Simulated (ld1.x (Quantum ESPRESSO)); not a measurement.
**Mercury: generating and testing a TM potential**

Do these settings give a usable potential? It is generated, then checked for transferability, scattering, ghosts and hardness.

Method: ld1.x (Quantum ESPRESSO) 7.5, LDA (PW92), scalar-relativistic.

## (1) Settings

Typed settings, in words:

```json
{
 "element": "mercury (Hg, Z = 80)",
 "type": "norm-conserving Troullier–Martins (Kleinman–Bylander form)",
 "frozen core": "[Kr] 4d10 4f14 5s2",
 "valence charge": "18",
 "reference configuration": "5p6 5d10 6s2 6p0",
 "partial waves": "5p (bound): rc 1.00 bohr; 5d (bound): rc 1.60 bohr; 6s (bound): rc 1.90 bohr",
 "local potential": "the s channel",
 "core correction": "Bessel-smoothed model core inside 0.50 bohr"
}
```

The outer shells as boxes (Hund's rule for the drawing; the calculation is spin-unpolarised):

```
[Kr] core
4d [↑↓][↑↓][↑↓][↑↓][↑↓]
4f [↑↓][↑↓][↑↓][↑↓][↑↓][↑↓][↑↓]
5s [↑↓]
5p [↑↓][↑↓][↑↓]
5d [↑↓][↑↓][↑↓][↑↓][↑↓]
6s [↑↓]
6p [  ][  ][  ]
```

## (2) Generating the potential

Input file Hg.in:

```
 &input
   title='Hg', zed=80., rel=1, dft='PW', iswitch=3,
   config='[Xe] 4f14 5d10 6s2 6p0',
   nld=3, rlderiv=2.05, eminld=-7.0, emaxld=5.0, deld=0.02
 /
 &inputp
   pseudotype=2, tm=.true., lloc=0,
   nlcc=.true., new_core_ps=.true., rcore=0.50,
   file_pseudopw='Hg.UPF', file_wfcaegen='ae.wfc', file_wfcncgen='nc.wfc', file_beta='beta', file_chi='chi'
 /
3
5P  2  1   6.00   0.00  1.00  1.00  0.0
5D  3  2  10.00   0.00  1.60  1.60  0.0
6S  1  0   2.00   0.00  1.90  1.90  0.0
 &test
   configts(1)='5p6 5d10 6s2 6p0'
 /
```

Command:

```bash
$ ld1.x < Hg.in > Hg.out
```

What the program wrote to Hg.out (without the banner and most projector matrices):

```text
     Program LD1 v.7.5
     --------------------------- All-electron run ----------------------------

     Hg
     scalar relativistic calculation

     atomic number is 80.00
     dft =PW   lsd =0 sic =0 latt =0  beta=0.20 tr2=1.0E-14
     Exchange-correlation= PW
                           (   1   4   0   0   0   0   0)
     mesh =1279 r(mesh) =  98.78773 a.u. xmin = -7.00 dx = 0.01250
     1 Ry =  13.60569312 eV, c = 137.03599908

     n l     nl                  e(Ry)          e(Ha)          e(eV)
     1 0     1S 1( 2.00)     -6109.3419     -3054.6709    -83121.8307
     2 0     2S 1( 2.00)     -1082.8636      -541.4318    -14733.1098
     2 1     2P 1( 6.00)      -934.0125      -467.0063    -12707.8875
     3 0     3S 1( 2.00)      -256.9416      -128.4708     -3495.8682
     3 1     3P 1( 6.00)      -213.9488      -106.9744     -2910.9215
     4 0     4S 1( 2.00)       -56.4431       -28.2215      -767.9468
     4 1     4P 1( 6.00)       -42.3458       -21.1729      -576.1441
     3 2     3D 1(10.00)      -168.6771       -84.3386     -2294.9695
     5 0     5S 1( 2.00)        -8.7139        -4.3570      -118.5589
     5 1     5P 1( 6.00)        -4.9068        -2.4534       -66.7605
     4 2     4D 1(10.00)       -25.6277       -12.8139      -348.6826
     4 3     4F 1(14.00)        -7.0798        -3.5399       -96.3250
     5 2     5D 1(10.00)        -0.7401        -0.3700       -10.0691
     6 0     6S 1( 2.00)        -0.5239        -0.2620        -7.1283
     6 1     6P 1( 0.00)        -0.0870        -0.0435        -1.1835

     final scf error:  6.2E-15 reached in  37 iterations

     Etot =  -39223.948284 Ry,  -19611.974142 Ha, -533669.003419 eV

     Ekin =   44033.233741 Ry,   22016.616871 Ha,  599102.665495 eV
     Encl =  -97747.019435 Ry,  -48873.509717 Ha,-1329915.950119 eV
     Eh   =   15209.060212 Ry,    7604.530106 Ha,  206929.805929 eV
     Exc  =    -719.222802 Ry,    -359.611401 Ha,   -9785.524725 eV

     normalization and overlap integrals

     s(1S/1S) =  1.000000  <r> =   0.0166  <r2> =    0.0004  r(max) =   0.0102
     s(2S/2S) =  1.000000  <r> =   0.0700  <r2> =    0.0058  r(max) =   0.0589
     s(2P/2P) =  1.000000  <r> =   0.0633  <r2> =    0.0049  r(max) =   0.0488
     s(3S/3S) =  1.000000  <r> =   0.1808  <r2> =    0.0374  r(max) =   0.1662
     s(3P/3P) =  1.000000  <r> =   0.1822  <r2> =    0.0385  r(max) =   0.1662
     s(4S/4S) =  1.000000  <r> =   0.3995  <r2> =    0.1801  r(max) =   0.3746
     s(4P/4P) =  1.000000  <r> =   0.4258  <r2> =    0.2060  r(max) =   0.3938
     s(3D/3D) =  1.000000  <r> =   0.1651  <r2> =    0.0319  r(max) =   0.1361
     s(5S/5S) =  1.000000  <r> =   0.9003  <r2> =    0.9094  r(max) =   0.8232
     s(5P/5P) =  1.000000  <r> =   1.0386  <r2> =    1.2205  r(max) =   0.9212
     s(4D/4D) =  1.000000  <r> =   0.4492  <r2> =    0.2331  r(max) =   0.4037
     s(4F/4F) =  1.000000  <r> =   0.4826  <r2> =    0.2811  r(max) =   0.3653
     s(5D/5D) =  1.000000  <r> =   1.5013  <r2> =    2.6962  r(max) =   1.1682
     s(6S/6S) =  1.000000  <r> =   2.6781  <r2> =    8.2411  r(max) =   2.2100
     s(6P/6P) =  1.000000  <r> =   4.3611  <r2> =   22.8725  r(max) =   3.2559

     ------------------------ End of All-electron run ------------------------

     --------------------- Generating NC pseudopotential ---------------------

      Generating local pot.: lloc=0, matching radius rcloc =   1.9000

      Computing core charge for nlcc:

       r > 0.51 : true rho core
      Core charge pseudized with two Bessel functions
      Integrated core pseudo-charge :  45.43

      Wfc   5P  rcut= 0.993  Using Troullier-Martins method

      Wfc   5D  rcut= 1.597  Using Troullier-Martins method

     ------------------- End of pseudopotential generation -------------------

     [... the all-electron block is printed once more ...]


     Computing logarithmic derivative in   2.03754
     Computing logarithmic derivative in   2.03754
     Computing the partial wave expansion
       no projector for channel:   0
     R is outside the sphere for l=    1 j= 0.00
     R is outside the sphere for l=    2 j= 0.00

     ---------------------- Testing the pseudopotential ----------------------

     Hg
     scalar relativistic calculation

     atomic number is 80.00   valence charge is 18.00
     dft =PW   lsd =0 sic =0 latt =0  beta=0.20 tr2=1.0E-14
     mesh =1279 r(mesh) =  98.78773 xmin = -7.00 dx = 0.01250

     n l     nl             e AE (Ry)        e PS (Ry)    De AE-PS (Ry)
     2 1     5P   1( 6.00)       -4.90681       -4.90693        0.00012
     3 2     5D   1(10.00)       -0.74006       -0.74007        0.00001
     1 0     6S   1( 2.00)       -0.52392       -0.52392        0.00000
     3 1     6P   1( 0.00)       -0.08699       -0.05240       -0.03459  !

     eps = 1.2E-15  iter = 13

     Etot =  -39223.948284 Ry,  -19611.974142 Ha, -533669.003419 eV
     Etotps =  -486.556721 Ry,    -243.278360 Ha,   -6619.941426 eV

     Ekin =      88.241915 Ry,      44.120958 Ha,    1200.592420 eV
     Encl =    -362.353120 Ry,    -181.176560 Ha,   -4930.065359 eV
     Ehrt =     202.674700 Ry,     101.337350 Ha,    2757.529769 eV
     Ecxc =    -281.560330 Ry,    -140.780165 Ha,   -3830.823444 eV
     (Ecc =    -250.962924 Ry,    -125.481462 Ha,   -3414.524531 eV)
     Epseu=    -133.559885 Ry,     -66.779943 Ha,   -1817.174812 eV

     ---------------------- End of pseudopotential test ----------------------
```

It took 2.9 s on 1 thread of Neoverse-N1, shared host. (Generation and the later configuration tests together.)

Partial waves on a coarse radial grid (AE all-electron, PS pseudo):

```tsv
r (bohr)	6s AE	6s PS	5d AE	5d PS
0.095	-0.0727	0.0141	0.2944	0.0025
0.190	-0.0356	0.0285	-0.0029	0.0196
0.285	0.1957	0.0435	-0.3789	0.0624
0.380	0.1503	0.0595	-0.4164	0.1368
0.475	-0.0419	0.0769	-0.2146	0.2412
0.570	-0.2180	0.0961	0.0696	0.3674
0.665	-0.3117	0.1175	0.3420	0.5025
0.760	-0.3187	0.1417	0.5624	0.6314
0.855	-0.2601	0.1694	0.7214	0.7414
0.950	-0.1606	0.2012	0.8235	0.8235
1.045	-0.0417	0.2379	0.8793	0.8746
1.140	0.0816	0.2799	0.8997	0.8961
1.235	0.1993	0.3273	0.8943	0.8927
1.330	0.3059	0.3796	0.8714	0.8709
1.425	0.3986	0.4352	0.8368	0.8367
1.520	0.4768	0.4914	0.7951	0.7951
1.615	0.5405	0.5448	0.7495	0.7495
1.710	0.5909	0.5916	0.7024	0.7024
1.805	0.6293	0.6294	0.6553	0.6553
1.900	0.6571	0.6571	0.6092	0.6092
1.995	0.6756	0.6756	0.5649	0.5649
2.090	0.6862	0.6862	0.5227	0.5227
2.185	0.6901	0.6901	0.4829	0.4829
2.280	0.6883	0.6883	0.4456	0.4456
2.375	0.6818	0.6818	0.4108	0.4108
2.470	0.6716	0.6716	0.3784	0.3784
```

(Continued in part 2 of 2.)
